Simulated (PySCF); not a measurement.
**C7H8N2: runs on many settings**

Which settings matter for C7H8N2 (`CCc1ccc(C#N)[nH]1`)?

Programs: PySCF 2.14.0, with density-fitted response routines of our own. Each step states its level of theory. These are calculated values for one molecule in the gas phase, unless marked as measured. Atoms are numbered from 0 throughout.

### 1 The molecule as given

17 atoms, charge 0, multiplicity 1; geometry from: GFN2-xTB.

Bonds of the start (Å): C0–C1 1.53, C1–C2 1.49, C2–C3 1.38, C3–C4 1.40, C4–C5 1.38, C5–C6 1.40, C6–N7 1.15, C5–N8 1.37, N8–C2 1.35, C0–H9 1.09, C0–H10 1.09, C0–H11 1.09, C1–H12 1.09, C1–H13 1.09, C3–H14 1.07, C4–H15 1.07, N8–H16 1.01.

### 2 Shielding tensors: BP86/STO-3G

What the job is given:

```
{"job": {"kind": "nmr", "xc": "BP86", "basis": "STO-3G", "pop": true}, "charge": 0, "multiplicity": 1}
C     -2.426498    -0.302363     0.356894
C     -1.513792     0.807161    -0.174375
C     -0.110786     0.328740    -0.320817
C      0.530792    -0.240188    -1.400691
C      1.836789    -0.556752    -1.008947
C      1.966195    -0.172703     0.314937
C      3.068387    -0.258555     1.166514
N      3.975607    -0.326411     1.868970
N      0.766331     0.360049     0.710888
H     -2.419726    -1.151871    -0.321490
H     -3.446910     0.061179     0.447959
H     -2.091151    -0.641587     1.334743
H     -1.542176     1.659034     0.510323
H     -1.878392     1.140121    -1.147298
H      0.103240    -0.403872    -2.370025
H      2.600248    -1.010605    -1.609075
H      0.574845     0.720653     1.631581
```

Method: GIAO BP86/STO-3G NMR shielding, non-relativistic, gas phase.

Run with:

```bash
OMP_NUM_THREADS=1 python probes_run.py task.json out
```

The driver reads the jobs from task.json and runs them one after another.

Output:

```text
coarse grid: 14688 points
cycle   1  E = -376.2481063541  dE =  1.610e+00  |g| = 5.194e-01  |ddm| = 5.954e+00
cycle   2  E = -375.7528715372  dE =  4.952e-01  |g| = 1.391e+00  |ddm| = 2.077e+00
cycle   3  E = -376.3189377359  dE = -5.661e-01  |g| = 1.651e-01  |ddm| = 1.612e+00
cycle   4  E = -376.3262555798  dE = -7.318e-03  |g| = 4.916e-02  |ddm| = 2.347e-01
cycle   5  E = -376.3268383811  dE = -5.828e-04  |g| = 2.939e-02  |ddm| = 1.034e-01
cycle   6  E = -376.3270887865  dE = -2.504e-04  |g| = 8.267e-03  |ddm| = 4.104e-02
cycle   7  E = -376.3271080149  dE = -1.923e-05  |g| = 2.660e-03  |ddm| = 1.141e-02
cycle   8  E = -376.3271101318  dE = -2.117e-06  |g| = 5.563e-04  |ddm| = 3.796e-03
final grid: 143416 points
cycle   9  E = -376.2918105918  dE = -8.263e-06  |g| = 5.188e-03  |ddm| = 1.623e-02
cycle  10  E = -376.2917759718  dE =  3.462e-05  |g| = 1.261e-02  |ddm| = 1.814e-02
cycle  11  E = -376.2918157585  dE = -3.979e-05  |g| = 2.890e-03  |ddm| = 1.400e-02
cycle  12  E = -376.2918180325  dE = -2.274e-06  |g| = 6.114e-04  |ddm| = 3.729e-03
cycle  13  E = -376.2918181987  dE = -1.662e-07  |g| = 1.160e-04  |ddm| = 9.248e-04
cycle  14  E = -376.2918181670  dE =  3.171e-08  |g| = 3.785e-05  |ddm| = 2.016e-04
cycle  15  E = -376.2918181674  dE = -4.579e-10  |g| = 6.086e-06  |ddm| = 5.624e-05
converged SCF energy = -376.2918181674

GIAO shielding tensors (ppm)
atom      isotropic    diamagn.    paramagn.     s11        s22        s33       span
  0 C      210.770     243.674     -32.904    202.623    204.262    225.427     22.804
  1 C      203.989     244.313     -40.324    190.839    206.207    214.920     24.081
  2 C      126.979     256.369    -129.389     89.140    114.905    176.893     87.753
  3 C      137.454     257.722    -120.268     85.895    125.514    200.953    115.058
  4 C      129.564     258.152    -128.588     72.642    113.626    202.424    129.782
  5 C      143.924     256.997    -113.073    108.188    142.009    181.575     73.386
  6 C      145.580     265.252    -119.672     76.411     79.476    280.852    204.440
  7 N       58.243     319.743    -261.500    -67.029     -9.753    251.511    318.540
  8 N      198.024     316.655    -118.630    147.437    210.351    236.285     88.848
  9 H       31.943      30.815       1.128     26.498     30.399     38.933     12.434
 10 H       31.756      28.701       3.054     26.809     27.827     40.630     13.821
 11 H       32.095      31.485       0.610     26.370     31.239     38.674     12.304
 12 H       31.087      31.522      -0.435     25.718     29.405     38.139     12.421
 13 H       30.671      30.780      -0.109     25.157     28.766     38.089     12.932
 14 H       27.440      32.626      -5.187     23.515     28.231     30.573      7.059
 15 H       26.782      30.367      -3.585     23.471     27.217     29.658      6.188
 16 H       25.954      32.617      -6.663     18.915     26.543     32.404     13.489
```

Wall time 12 s (1 thread of Arm Neoverse V1, shared host); peak memory 0.39 GiB.

The references, computed at this level on geometries of the same kind, shield at (ppm): 1H TMS 32.99, 13C TMS 231.1, 15N NH3 289.9. Their shielding less the atom's gives the shift. The references are single molecules in the gas phase, so shifts against H2O, NH3, PH3, H3PO4 or CFCl3 are not on the usual liquid scales and can be off by tens of ppm. Atoms listed in one row are averaged.

```csv
atoms,environment,σ (ppm),δ (ppm)
C2,substituted aromatic carbon next to a ring nitrogen,127.0,104.1
C4,aromatic CH,129.6,101.5
C3,aromatic CH,137.5,93.6
C5,substituted aromatic carbon next to a ring nitrogen,143.9,87.2
C6,nitrile carbon,145.6,85.5
C1,sp3 CH2 on an aromatic ring,204.0,27.1
C0,methyl carbon,210.8,20.3
H16,hydrogen on a pyrrole-type ring nitrogen,25.95,7.04
H15,hydrogen on an aromatic CH,26.78,6.21
H14,hydrogen on an aromatic CH,27.44,5.55
"H12, H13",hydrogen on an sp3 CH2 on an aromatic ring,30.88,2.11
"H9, H10, H11",hydrogen on a methyl carbon,31.93,1.06
N7,nitrile nitrogen,58.2,231.7
N8,pyrrole-type ring nitrogen,198.0,91.9
```

The run also stored atomic charges by several schemes (e):

```csv
atoms,Mulliken,IAO,Hirshfeld,ESP fit
C0,-0.24,-0.40,-0.04,-0.22
C1,-0.16,-0.27,0.00,-0.01
C2,0.08,0.04,0.03,0.05
C3,-0.12,-0.19,-0.07,-0.17
C4,-0.10,-0.16,-0.05,-0.11
C5,0.05,-0.03,0.02,-0.15
C6,0.06,0.05,0.02,0.39
N7,-0.20,-0.16,-0.18,-0.41
N8,-0.25,-0.14,-0.04,-0.17
```

Mayer bond orders: C0–C1 0.99, C1–C2 1.01, C2–C3 1.47, C3–C4 1.38, C4–C5 1.42, C5–C6 1.14, C6–N7 2.79, C5–N8 1.13, N8–C2 1.22.

Ring of atoms C2, C3, C4, C5, N8: NICS(0) -13.3, NICS(1) -9.2, NICS(1)zz -21.1 ppm (means of both faces).

### 3 J couplings: PBE0/6-31G

The job, as its differences from that of step 2:

```diff
@@ -1,2 +1,2 @@
-{"job": {"kind": "nmr", "xc": "BP86", "basis": "STO-3G", "pop": true}, "charge": 0, "multiplicity": 1}
+{"job": {"kind": "j", "xc": "PBE0", "basis": "6-31G", "scf": {"level_shift": 0.1}}, "charge": 0, "multiplicity": 1}
 C     -2.426498    -0.302363     0.356894
```

With the program's defaults for keys left out, this is: PBE0/6-31G indirect spin-spin coupling, non-relativistic, gas phase.

Output:

```text
final grid: 143416 points
cycle   1  E = -380.4112117132  dE =  1.765e+00  |g| = 5.434e-01  |ddm| = 4.297e+00
cycle   2  E = -380.3075167575  dE =  1.037e-01  |g| = 9.126e-01  |ddm| = 1.900e+00
cycle   3  E = -380.4869460948  dE = -1.794e-01  |g| = 1.360e-01  |ddm| = 9.828e-01
cycle   4  E = -380.4915599669  dE = -4.614e-03  |g| = 4.736e-02  |ddm| = 2.171e-01
cycle   5  E = -380.4920786057  dE = -5.186e-04  |g| = 9.717e-03  |ddm| = 6.335e-02
cycle   6  E = -380.4920965914  dE = -1.799e-05  |g| = 4.761e-03  |ddm| = 1.098e-02
cycle   7  E = -380.4921010835  dE = -4.492e-06  |g| = 1.607e-03  |ddm| = 6.680e-03
cycle   8  E = -380.4921016759  dE = -5.924e-07  |g| = 3.641e-04  |ddm| = 1.981e-03
cycle   9  E = -380.4921017076  dE = -3.170e-08  |g| = 7.863e-05  |ddm| = 4.293e-04
cycle  10  E = -380.4921017095  dE = -1.841e-09  |g| = 2.151e-05  |ddm| = 1.281e-04
cycle  11  E = -380.4921017096  dE = -1.594e-10  |g| = 9.228e-06  |ddm| = 3.969e-05
level shift removed, Fock matrix diagonalised once more
converged SCF energy = -380.4921017096

Indirect spin-spin couplings (Hz)
  i      j    bonds     total        FC       PSO       DSO        SD
  0 C    9 H    1    145.431   143.698     0.988     0.745         -
  0 C   10 H    1    139.911   138.101     1.103     0.706         -
  0 C   11 H    1    143.067   141.264     1.046     0.758         -
  0 C   12 H    2     -5.522    -5.578     0.218    -0.162         -
  0 C   13 H    2     -5.957    -6.005     0.218    -0.170         -
  0 C   14 H    4     -1.253    -1.231     0.043    -0.066         -
  0 C   15 H    5      0.383     0.511     0.100    -0.228         -
  0 C   16 H    4     -0.389    -0.409     0.019     0.001         -
  1 C    9 H    2     -5.256    -5.305     0.172    -0.123         -
  1 C   10 H    2     -4.311    -4.365     0.204    -0.151         -
  1 C   11 H    2     -5.181    -5.208     0.152    -0.125         -
  1 C   12 H    1    151.717   149.726     0.982     1.009         -
  1 C   13 H    1    155.531   153.645     0.900     0.986         -
  1 C   14 H    3      1.795     1.834    -0.012    -0.028         -
  1 C   16 H    3      1.424     1.447    -0.058     0.035         -
  2 C    9 H    3      2.518     2.375    -0.059     0.202         -
  2 C   10 H    3      9.224     9.415     0.126    -0.317         -
  2 C   11 H    3      2.575     2.479    -0.082     0.179         -
  2 C   12 H    2     -8.919    -8.894    -0.111     0.085         -
  2 C   13 H    2     -5.748    -5.734    -0.119     0.105         -
  2 C   14 H    2      2.213     3.446    -0.983    -0.250         -
  2 C   15 H    3      7.876     8.342     0.038    -0.504         -
  2 C   16 H    2      1.762     3.201    -0.937    -0.502         -
  3 C   10 H    4      0.194     0.343     0.110    -0.259         -
  3 C   11 H    4     -0.348    -0.291     0.085    -0.142         -
  3 C   12 H    3      4.910     5.164     0.119    -0.373         -
  3 C   13 H    3      3.423     3.540    -0.219     0.102         -
  3 C   14 H    1    166.564   164.964     0.521     1.079         -
  3 C   15 H    2     -1.591    -0.510    -0.716    -0.366         -
  3 C   16 H    3      5.872     6.493     0.100    -0.721         -
  4 C   10 H    5     -0.251    -0.085     0.103    -0.269         -
  4 C   12 H    4     -0.745    -0.497     0.075    -0.323         -
  4 C   13 H    4     -1.057    -0.887     0.085    -0.255         -
  4 C   14 H    2     -1.143    -0.031    -0.756    -0.355         -
  4 C   15 H    1    170.106   168.808     0.264     1.034         -
  4 C   16 H    3      3.949     4.591     0.075    -0.716         -
  5 C   10 H    5      0.304     0.457     0.103    -0.256         -
  5 C   11 H    5     -0.161    -0.114     0.004    -0.051         -
  5 C   12 H    4      0.326     0.507     0.060    -0.241         -
  5 C   13 H    4      0.946     1.170     0.084    -0.308         -
  5 C   14 H    3      8.270     8.668     0.100    -0.499         -
  5 C   15 H    2      1.494     2.605    -0.850    -0.260         -
  5 C   16 H    2      2.032     3.121    -0.618    -0.471         -
  6 C   10 H    6     -0.209    -0.116     0.067    -0.160         -
  6 C   12 H    5     -0.495    -0.432     0.053    -0.115         -
  6 C   13 H    5     -0.216    -0.094     0.093    -0.215         -
  6 C   14 H    4      0.422     0.605     0.141    -0.324         -
  6 C   15 H    3      2.890     2.822     0.034     0.033         -
  6 C   16 H    3      1.377     1.297    -0.023     0.103         -
  7 N   14 H    5     -0.151    -0.188    -0.086     0.123         -
  7 N   15 H    4      0.687     0.538     0.073     0.076         -
  7 N   16 H    4      0.267     0.091     0.117     0.059         -
  8 N   12 H    3     -2.145    -2.156     0.084    -0.073         -
  8 N   13 H    3     -3.656    -3.766    -0.041     0.151         -
  8 N   14 H    3     -3.899    -4.067    -0.055     0.222         -
  8 N   15 H    3     -2.988    -3.161    -0.047     0.221         -
  8 N   16 H    1    -90.124   -87.814    -1.769    -0.540         -
  9 H   10 H    2    -19.587   -18.092     1.013    -2.508         -
  9 H   11 H    2    -19.557   -18.159     0.925    -2.323         -
  9 H   12 H    3     12.878    14.543     1.051    -2.716         -
  9 H   13 H    3      3.990     4.233     0.123    -0.366         -
  9 H   14 H    5      0.465     0.087    -0.309     0.687         -
  9 H   15 H    6     -0.375    -0.029     0.212    -0.557         -
  9 H   16 H    5     -0.517     0.058     0.336    -0.912         -
 10 H   11 H    2    -19.326   -17.865     1.017    -2.477         -
 10 H   12 H    3      3.239     3.517     0.105    -0.383         -
 10 H   13 H    3      3.504     3.793     0.109    -0.398         -
 10 H   14 H    5     -0.601    -0.152     0.322    -0.772         -
 10 H   15 H    6     -0.462     0.143     0.409    -1.013         -
 10 H   16 H    5     -0.426    -0.039     0.289    -0.676         -
 11 H   12 H    3      4.096     4.318     0.126    -0.348         -
 11 H   13 H    3     13.167    14.843     1.048    -2.723         -
 11 H   14 H    5     -0.462     0.099     0.352    -0.913         -
 11 H   15 H    6     -0.585    -0.052     0.314    -0.848         -
 11 H   16 H    5      0.749     0.031    -0.515     1.233         -
 12 H   13 H    2    -19.848   -18.791     0.882    -1.939         -
 12 H   14 H    4     -1.591    -0.710     0.569    -1.450         -
 12 H   15 H    5     -0.155     0.691     0.518    -1.364         -
 12 H   16 H    4      0.478    -0.354    -0.654     1.485         -
 13 H   15 H    5     -0.321     0.320     0.411    -1.051         -
 13 H   16 H    4     -1.434    -0.430     0.620    -1.624         -
 14 H   15 H    3      4.537     5.188     0.202    -0.853         -
 14 H   16 H    4      0.762     2.469     0.818    -2.526         -
 15 H   16 H    4      0.841     2.520     0.827    -2.505         -
```

Run time: 13 s. Hardware: 1 thread of Arm Neoverse V1, shared host; peak memory 0.69 GiB.

The basis is not made for couplings: without tight functions at the nuclei these values are rough.

Couplings of 1 Hz or more, nine at most for each number of bonds, with means over like pairs (isotopes 13C, 1H, 15N):

```csv
pair,bonds,J (Hz),Fermi contact (Hz),dihedral (°)
C4–H15,1,170.1,168.8,–
C3–H14,1,166.6,165.0,–
C1–H12,1,153.6,151.7,–
C0–H9,1,142.8,141.0,–
N8–H16,1,-90.1,-87.8,–
H12–H13,2,-19.8,-18.8,–
H9–H10,2,-19.5,-18.0,–
C2–H12,2,-7.3,-7.3,–
C0–H12,2,-5.7,-5.8,–
C1–H9,2,-4.9,-5.0,–
C2–H14,2,2.2,3.4,–
C5–H16,2,2.0,3.1,–
C2–H16,2,1.8,3.2,–
C3–H15,2,-1.6,-0.5,–
C5–H14,3,8.3,8.7,180
C2–H15,3,7.9,8.3,-180
H9–H12,3,6.8,7.5,–
C3–H16,3,5.9,6.5,-180
C2–H9,3,4.8,4.8,–
H14–H15,3,4.5,5.2,0
C3–H12,3,4.2,4.4,–
C4–H16,3,3.9,4.6,180
N8–H14,3,-3.9,-4.1,-180
C0–H14,4,-1.3,-1.2,–
```

The spin-dipole term was not solved, so all couplings lack that part.

The response was solved for the nuclei of H alone, so couplings that need other nuclei can be missing.

Quadrupole couplings from the field gradients of the same density:

```csv
atom,isotope,eQq/h (MHz),η
N8,14N,-3.286,0.11
N7,14N,-3.160,0.52
```

Joined with the shifts from before (BP86/STO-3G, unscaled), the couplings predict the line list below for 600 MHz.

1H NMR δ 7.04 (br s, 1H), 6.21 (d, J = 4.5 Hz, 1H), 5.55 (d, J = 4.5 Hz, 1H), 2.11 (q, J = 6.8 Hz, 2H), 1.06 (t, J = 6.8 Hz, 3H). The letters are first-order; like nuclei with unlike couplings give more lines.

(Continued in part 2 of 2.)
